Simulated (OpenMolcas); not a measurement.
# Au⁶⁺ among point charges: CASSCF and CASPT2 levels and susceptibility, part 2 of 2

How does a field of 6 point charges split the states of Au⁶⁺, and what χT follows?

OpenMolcas 26.06; ANO-RCC-VDZP, DKH2, active space 5 electrons in 5 orbitals (5d), orbitals: per spin and parity. Surroundings: 6 point charges of -1.1 e arranged as a tetragonal octahedron (D4h), 1.89 Å from the ion, with the axial distance 1.644 Å. Earlier steps stand in the parts before.

## 7. CASPT2: IPEA 0.25, imaginary shift 0.1 (closed shells correlated: 5s 5p)

File a.inp:

```
>>> COPY JOB001 $Project.JobIph
&CASPT2
Multistate=1 1
Frozen=14 16
IPEA=0.25
Imaginary=0.1
MaxIter=60
WThr=0.0 0.3 0.05
PrWF=0.5
NoMix
>>> COPY JOB002 $Project.JobIph
&CASPT2
Multistate=24 1 2 3 4 5 6 7 8 9 10 11 12 13 14 15 16 17 18 19 20 21 22
23 24
NoMult
Frozen=14 16
IPEA=0.25
Imaginary=0.1
MaxIter=60
WThr=0.0 0.3 0.05
PrWF=0.5
NoMix
>>> COPY JOB003 $Project.JobIph
&CASPT2
Multistate=75 1 2 3 4 5 6 7 8 9 10 11 12 13 14 15 16 17 18 19 20 21 22
23 24 25 26 27 28 29 30 31 32 33 34 35 36 37 38 39 40 41 42 43 44 45 46
47 48 49 50 51 52 53 54 55 56 57 58 59 60 61 62 63 64 65 66 67 68 69 70
71 72 73 74 75
NoMult
Frozen=14 16
IPEA=0.25
Imaginary=0.1
MaxIter=60
WThr=0.0 0.3 0.05
PrWF=0.5
NoMix
```

Standard output:

```text
Orbital specifications:
      -----------------------

      Symmetry species                           1   2
                                                ag  au
      Frozen orbitals                           14  16
      Inactive orbitals                          1   3
      Active orbitals                            5   0
      Secondary orbitals                         7  13
      Deleted orbitals                           0   0
      Number of basis functions                 27  32
Type of calculation                        SS-CASPT2
      Fock operator                              state-specific
      IPEA shift                                 0.25
      Real shift                                 0.00
      Imaginary shift                            0.10
      The input orbitals will be transformed to quasi-canonical
Reference energy:      -18996.5853709113
      E2 (Non-variational):      -0.1466335655
      Shift correction:          -0.0000510804
      E2 (Variational):          -0.1466846459
      Total energy:          -18996.7320555572
      Residual norm:              0.0000005890
      Reference weight:           0.97399
      Contributions to the CASPT2 correlation energy
      Active & Virtual Only:         -0.0315772732
      One Inactive Excited:          -0.0778533102
      Two Inactive Excited:          -0.0372029821
::    CASPT2 Root  1     Total energy: -18996.73205556
Orbital specifications:
      -----------------------

      Symmetry species                           1   2
                                                ag  au
      Frozen orbitals                           14  16
      Inactive orbitals                          1   3
      Active orbitals                            5   0
      Secondary orbitals                         7  13
      Deleted orbitals                           0   0
      Number of basis functions                 27  32
Type of calculation                        SS-CASPT2
      Fock operator                              state-specific
      IPEA shift                                 0.25
      Real shift                                 0.00
      Imaginary shift                            0.10
      The input orbitals will be transformed to quasi-canonical
Reference energy:      -18996.4577621214
      E2 (Non-variational):      -0.1535600727
      Shift correction:          -0.0000559954
      E2 (Variational):          -0.1536160681
      Total energy:          -18996.6113781895
      Residual norm:              0.0000002598
      Reference weight:           0.97275
      Contributions to the CASPT2 correlation energy
      Active & Virtual Only:         -0.0349094327
      One Inactive Excited:          -0.0790332558
      Two Inactive Excited:          -0.0396173842
Reference energy:      -18996.4577621214
      E2 (Non-variational):      -0.1535600817
      Shift correction:          -0.0000559955
      E2 (Variational):          -0.1536160772
      Total energy:          -18996.6113781986
      Residual norm:              0.0000002598
      Reference weight:           0.97275
      Contributions to the CASPT2 correlation energy
      Active & Virtual Only:         -0.0349094429
      One Inactive Excited:          -0.0790332579
      Two Inactive Excited:          -0.0396173810
::    CASPT2 Root  1     Total energy: -18996.61137819
::    CASPT2 Root  2     Total energy: -18996.61137820
::    CASPT2 Root  3     Total energy: -18996.60700243
::    CASPT2 Root  4     Total energy: -18996.60170431
::    CASPT2 Root  5     Total energy: -18996.59768380
::    CASPT2 Root  6     Total energy: -18996.59519187
::    CASPT2 Root  7     Total energy: -18996.59519187
::    CASPT2 Root  8     Total energy: -18996.59293077
::    CASPT2 Root  9     Total energy: -18996.59282441
::    CASPT2 Root 10     Total energy: -18996.57759338
::    CASPT2 Root 11     Total energy: -18996.57339503
::    CASPT2 Root 12     Total energy: -18996.57339503
::    CASPT2 Root 13     Total energy: -18996.57265072
::    CASPT2 Root 14     Total energy: -18996.56310419
::    CASPT2 Root 15     Total energy: -18996.56469470
::    CASPT2 Root 16     Total energy: -18996.55207449
::    CASPT2 Root 17     Total energy: -18996.55207449
::    CASPT2 Root 18     Total energy: -18996.50542436
::    CASPT2 Root 19     Total energy: -18996.50422116
::    CASPT2 Root 20     Total energy: -18996.50422117
::    CASPT2 Root 21     Total energy: -18996.49825753
::    CASPT2 Root 22     Total energy: -18996.49825753
::    CASPT2 Root 23     Total energy: -18996.49183852
::    CASPT2 Root 24     Total energy: -18996.47741184
Orbital specifications:
      -----------------------

      Symmetry species                           1   2
                                                ag  au
      Frozen orbitals                           14  16
      Inactive orbitals                          1   3
      Active orbitals                            5   0
      Secondary orbitals                         7  13
      Deleted orbitals                           0   0
      Number of basis functions                 27  32
Type of calculation                        SS-CASPT2
      Fock operator                              state-specific
      IPEA shift                                 0.25
      Real shift                                 0.00
      Imaginary shift                            0.10
      The input orbitals will be transformed to quasi-canonical
Reference energy:      -18996.3998871936
      E2 (Non-variational):      -0.1540921826
      Shift correction:          -0.0000541223
      E2 (Variational):          -0.1541463049
      Total energy:          -18996.5540334985
      Residual norm:              0.0000001265
      Reference weight:           0.97286
      Contributions to the CASPT2 correlation energy
      Active & Virtual Only:         -0.0339115918
      One Inactive Excited:          -0.0831342183
      Two Inactive Excited:          -0.0370463725
Reference energy:      -18996.3998871936
      E2 (Non-variational):      -0.1540921827
      Shift correction:          -0.0000541223
      E2 (Variational):          -0.1541463050
      Total energy:          -18996.5540334986
      Residual norm:              0.0000001265
      Reference weight:           0.97286
      Contributions to the CASPT2 correlation energy
      Active & Virtual Only:         -0.0339115918
      One Inactive Excited:          -0.0831342184
      Two Inactive Excited:          -0.0370463725
::    CASPT2 Root  1     Total energy: -18996.55403350
::    CASPT2 Root  2     Total energy: -18996.55403350
::    CASPT2 Root  3     Total energy: -18996.54878053
::    CASPT2 Root  4     Total energy: -18996.54299637
::    CASPT2 Root  5     Total energy: -18996.54299637
::    CASPT2 Root  6     Total energy: -18996.54314470
::    CASPT2 Root  7     Total energy: -18996.53959400
::    CASPT2 Root  8     Total energy: -18996.53959400
::    CASPT2 Root  9     Total energy: -18996.53852318
::    CASPT2 Root 10     Total energy: -18996.53740299
::    CASPT2 Root 11     Total energy: -18996.53406428
::    CASPT2 Root 12     Total energy: -18996.53201399
::    CASPT2 Root 13     Total energy: -18996.53027137
::    CASPT2 Root 14     Total energy: -18996.52683509
::    CASPT2 Root 15     Total energy: -18996.52683510
::    CASPT2 Root 16     Total energy: -18996.52260471
::    CASPT2 Root 17     Total energy: -18996.52136834
::    CASPT2 Root 18     Total energy: -18996.52045651
::    CASPT2 Root 19     Total energy: -18996.51838205
::    CASPT2 Root 20     Total energy: -18996.51372691
::    CASPT2 Root 21     Total energy: -18996.50811120
::    CASPT2 Root 22     Total energy: -18996.50811120
::    CASPT2 Root 23     Total energy: -18996.50612592
::    CASPT2 Root 24     Total energy: -18996.50459528
::    CASPT2 Root 25     Total energy: -18996.50459528
::    CASPT2 Root 26     Total energy: -18996.50455089
::    CASPT2 Root 27     Total energy: -18996.49756091
::    CASPT2 Root 28     Total energy: -18996.48925714
::    CASPT2 Root 29     Total energy: -18996.48925714
::    CASPT2 Root 30     Total energy: -18996.48949678
```

Time for this run: 6.3 s (1 thread of Arm Neoverse V2, shared host).

SS-CASPT2: lowest energy less the reference's lowest, -0.1467 hartree; reference weights 0.967 to 0.974.

States without spin-orbit coupling:

| state | degeneracy | E (cm-1) | free-ion L (%) |
| --- | --- | --- | --- |
| 6A1 | 1 | 0 | S (100) |
| 4E | 2 | 26486 | G (70) |
| 4B2 | 1 | 27446 | G (79) |
| 4A2 | 1 | 28609 | G (80) |
| 4B1 | 1 | 29491 | G (94) |
| 4E | 2 | 30038 | G (97) |
| 4A1 | 1 | 30534 | G (100) |
| 4A1 | 1 | 30558 | G (100) |
| 4B2 | 1 | 33901 | D (77) |
| 4E | 2 | 34822 | D (61) |
| 4B1 | 1 | 34985 | D (90) |
| 4A1 | 1 | 36731 | D (100) |
| 4A2 | 1 | 37081 | P (80) |
| 2E | 2 | 39071 | I (61) |
| 4E | 2 | 39501 | P (52) |
| 2B2 | 1 | 40224 | I (68) |
| 2B1 | 1 | 41461 | I (80) |
| 2E | 2 | 41494 | I (75) |
| 2E | 2 | 42240 | I (81) |
| 2A2 | 1 | 42475 | I (84) |
| 2A1 | 1 | 42721 | I (83) |
| 2B2 | 1 | 43454 | I (90) |
| 2B1 | 1 | 43904 | I (94) |
| 2A1 | 1 | 44287 | I (98) |

With spin-orbit coupling:

```json
{"E (cm-1)": "0", "Degeneracy": "2", "Label": "E3/2", "2S+1": "6", "g": "2.26 2.26 8.11"}
{"E (cm-1)": "260", "Degeneracy": "2", "Label": "E3/2", "2S+1": "6", "g": "2.29 2.29 4.38"}
{"E (cm-1)": "710", "Degeneracy": "2", "Label": "E1/2", "2S+1": "6", "g": "1.90 5.69 5.69"}
{"E (cm-1)": "17560", "Degeneracy": "2", "Label": "E3/2", "2S+1": "4", "g": "0.72 2.45 2.45"}
{"E (cm-1)": "19230", "Degeneracy": "2", "Label": "E3/2", "2S+1": "4", "g": "1.29 2.72 2.72"}
{"E (cm-1)": "22650", "Degeneracy": "2", "Label": "E1/2", "2S+1": "4", "g": "1.45 2.75 2.75"}
{"E (cm-1)": "26030", "Degeneracy": "2", "Label": "E1/2", "2S+1": "4", "g": "0.02 0.02 8.67"}
{"E (cm-1)": "27080", "Degeneracy": "2", "Label": "E3/2", "2S+1": "4", "g": "0.42 0.42 2.60"}
{"E (cm-1)": "27750", "Degeneracy": "2", "Label": "E1/2", "2S+1": "4", "g": "0.44 3.06 3.06"}
{"E (cm-1)": "28270", "Degeneracy": "2", "Label": "E3/2", "2S+1": "4", "g": "0.21 0.21 5.23"}
{"E (cm-1)": "29260", "Degeneracy": "2", "Label": "E3/2", "2S+1": "4", "g": "0.42 1.34 1.34"}
{"E (cm-1)": "29980", "Degeneracy": "2", "Label": "E1/2", "2S+1": "4", "g": "2.06 2.93 2.93"}
{"E (cm-1)": "30270", "Degeneracy": "2", "Label": "E3/2", "2S+1": "4", "g": "0.39 0.68 0.68"}
{"E (cm-1)": "30440", "Degeneracy": "2", "Label": "E1/2", "2S+1": "4", "g": "0.04 0.04 10.30"}
{"E (cm-1)": "30830", "Degeneracy": "2", "Label": "E3/2", "2S+1": "4", "g": "0.10 0.10 7.46"}
{"E (cm-1)": "30890", "Degeneracy": "2", "Label": "E1/2", "2S+1": "4", "g": "0.90 0.90 6.49"}
{"E (cm-1)": "31730", "Degeneracy": "2", "Label": "E1/2", "2S+1": "4", "g": "0.17 2.49 2.49"}
{"E (cm-1)": "31740", "Degeneracy": "2", "Label": "E3/2", "2S+1": "4", "g": "2.91 2.91 3.94"}
{"E (cm-1)": "32280", "Degeneracy": "2", "Label": "E3/2", "2S+1": "4", "g": "2.58 2.58 4.28"}
{"E (cm-1)": "32720", "Degeneracy": "2", "Label": "E1/2", "2S+1": "4", "g": "1.12 1.12 1.44"}
{"E (cm-1)": "33430", "Degeneracy": "2", "Label": "E1/2", "2S+1": "4", "g": "1.45 1.45 5.39"}
{"E (cm-1)": "33510", "Degeneracy": "2", "Label": "E3/2", "2S+1": "4", "g": "0.35 3.86 3.86"}
{"E (cm-1)": "34120", "Degeneracy": "2", "Label": "E1/2", "2S+1": "4", "g": "2.72 3.12 3.12"}
{"E (cm-1)": "34240", "Degeneracy": "2", "Label": "E3/2", "2S+1": "4", "g": "1.01 4.26 4.26"}
```

Powder χT (cm³ K/mol): 2.39 at 2 K, 2.41 at 5 K, 2.45 at 10 K, 2.52 at 20 K, 2.73 at 50 K, 3.04 at 100 K, 3.23 at 150 K, 3.36 at 200 K, 3.45 at 250 K, 3.52 at 300 K.

## 8. The methods side by side

A. CASSCF
B. SS-CASPT2, IPEA 0.25, imaginary shift 0.1 (closed shells correlated: 5s 5p)

| method | ground state | first gap with spin-orbit (cm-1) | χT at 300 K |
| --- | --- | --- | --- |
| A | 6A1 | 218.0 | 3.65 |
| B | 6A1 | 261.6 | 3.52 |

## 9. What came out

What follows sums up all 2 parts.

| quantity | value |
| --- | --- |
| method | SS-CASPT2, IPEA 0.25, imaginary shift 0.1 (closed shells correlated: 5s 5p) |
| spin-free ground state | 6A1, 1-fold in its orbital part |
| lowest level | 2-fold E3/2, g = 2.26, 2.26, 8.11 |
| next level | 261.6 cm⁻¹ |
| χT at 300 K | 3.52 cm³ K/mol |
| effective moment at 300 K | 5.31 μB |

Cost by method:

| method | time of its own steps | time with the reference |
| --- | --- | --- |
| A. CASSCF | 21 s | 21 s |
| B. SS-CASPT2, IPEA 0.25, imaginary shift 0.1, +5s 5p | 6.3 s | 27 s |

Times are of one thread on a shared host.

**Reading.** The spin-free ground state (6A1) comes to 100 % from free-ion S terms and keeps the highest spin of the shell. χT at 300 K is 3.52, against 4.39 cm³ K/mol for the spin alone, so spin-orbit coupling lowers it. An active space of the d shell alone favours high spin; real ions in strong fields can be low spin. The field of point charges can differ much from that of real complexes. With metal d orbitals alone active, the gaps between spin states are rough; where two lie within a few thousand cm-1, their order is open. This is an electrostatic model: the charges have no orbitals.
